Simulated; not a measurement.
**TaMnP (Pnma): equation of state**

Program: an electronic-structure code. Level of theory: DFT PBE, scalar-relativistic, plane waves, PAW. These are calculated values, not measurements.

These runs use a low cutoff (300 eV) and a coarse mesh on purpose, to show what cheap settings give: their numbers aren't properties of the material.

**1. The structure to begin with**

The structure is orthorhombic, space group Pnma (No. 62). The conventional cell has a = 6.204 Å, b = 3.515 Å, c = 7.243 Å, α = 90.00°, β = 90.00°, γ = 90.00°. Ta (site symmetry m) is surrounded by 5 P at 2.58 to 2.64 Å and 6 Mn at 2.80 to 2.94 Å. Mn (site symmetry m) is surrounded by 4 P at 2.30 to 2.37 Å and 2 Mn at 2.64 Å. P (site symmetry m) has 4 Mn at 2.30 to 2.37 Å and 5 Ta at 2.58 to 2.64 Å as nearest neighbours.

Structure file:

```cif
data_structure
_symmetry_space_group_name_H-M 'P 1'
_symmetry_Int_Tables_number 1
_cell_length_a 6.2039
_cell_length_b 3.5147
_cell_length_c 7.2431
_cell_angle_alpha 90.000
_cell_angle_beta 90.000
_cell_angle_gamma 90.000
_cell_volume 157.94
loop_
_atom_site_label
_atom_site_type_symbol
_atom_site_fract_x
_atom_site_fract_y
_atom_site_fract_z
_atom_site_occupancy
Ta1 Ta 0.52992 0.25000 0.82927 1
Ta2 Ta 0.02992 0.25000 0.67073 1
Ta3 Ta 0.47008 0.75000 0.17073 1
Ta4 Ta 0.97008 0.75000 0.32927 1
Mn1 Mn 0.64154 0.25000 0.43831 1
Mn2 Mn 0.14154 0.25000 0.06169 1
Mn3 Mn 0.35846 0.75000 0.56169 1
Mn4 Mn 0.85846 0.75000 0.93831 1
P1 P 0.27117 0.25000 0.36996 1
P2 P 0.77117 0.25000 0.13004 1
P3 P 0.72883 0.75000 0.63004 1
P4 P 0.22883 0.75000 0.86996 1
```

An earlier run at PBE left this cell at 13.161 Å³/atom and 0.00 GPa (4×6×4 mesh). The large moments point both ways and cancel.

Volume factors to run: 0.980, 1.020, 0.960, 1.040.

**2. Scaling the volume by 0.980**

Input file input.yaml:

```yaml
crystal:
  lattice:
    - [6.162302364, 0.0, 2.294e-07]
    - [0.0, 3.4911563445, 0.0]
    - [2.666e-07, 0.0, 7.1944448278]
  atoms:
    - { symbol: Ta, position: [0.5299209058, 0.25, 0.8292720309] }
    - { symbol: Ta, position: [0.0299209127, 0.25, 0.6707279134] }
    - { symbol: Ta, position: [0.4700790942, 0.75, 0.1707279691] }
    - { symbol: Ta, position: [0.9700790873, 0.75, 0.3292720866] }
    - { symbol: Mn, position: [0.6415402984, 0.25, 0.4383147718], spin: 1.56 }
    - { symbol: Mn, position: [0.1415402963, 0.25, 0.0616852441], spin: -1.56 }
    - { symbol: Mn, position: [0.3584597016, 0.75, 0.5616852282], spin: 1.56 }
    - { symbol: Mn, position: [0.8584597037, 0.75, 0.9383147559], spin: -1.56 }
    - { symbol: P, position: [0.2711721474, 0.25, 0.3699606986] }
    - { symbol: P, position: [0.7711722002, 0.25, 0.1300392576] }
    - { symbol: P, position: [0.7288278526, 0.75, 0.6300393014] }
    - { symbol: P, position: [0.2288277998, 0.75, 0.8699607424] }
basis:
  ecutwfc: 300
  ecutrho_ratio: 4
kpoints:
  mp_grid: { grid: [4, 6, 4] }
hamiltonian:
  xc: pbe
scf:
  occupations: { method: gaussian, width: 0.05 }
output:
  forces: true
  stress: true
  eigenvalues: true
  populations: true
magnetization:
  spin_polarized: true
relax:
  f_tol: 0.01
  max_steps: 40
  cell: { stress_tol: 0.1, fix: [volume] }
```

The run is started by

```console
$ dft run input.yaml --threads 2 --pin off --max-ram 5120MiB --backend cpu --events-out ev --progress --plain --runs-dir out
```

What time and memory should one allow on 2 threads of Arm Neoverse V2, shared host?

About 3.1 min, with a peak of 0.81 GiB.
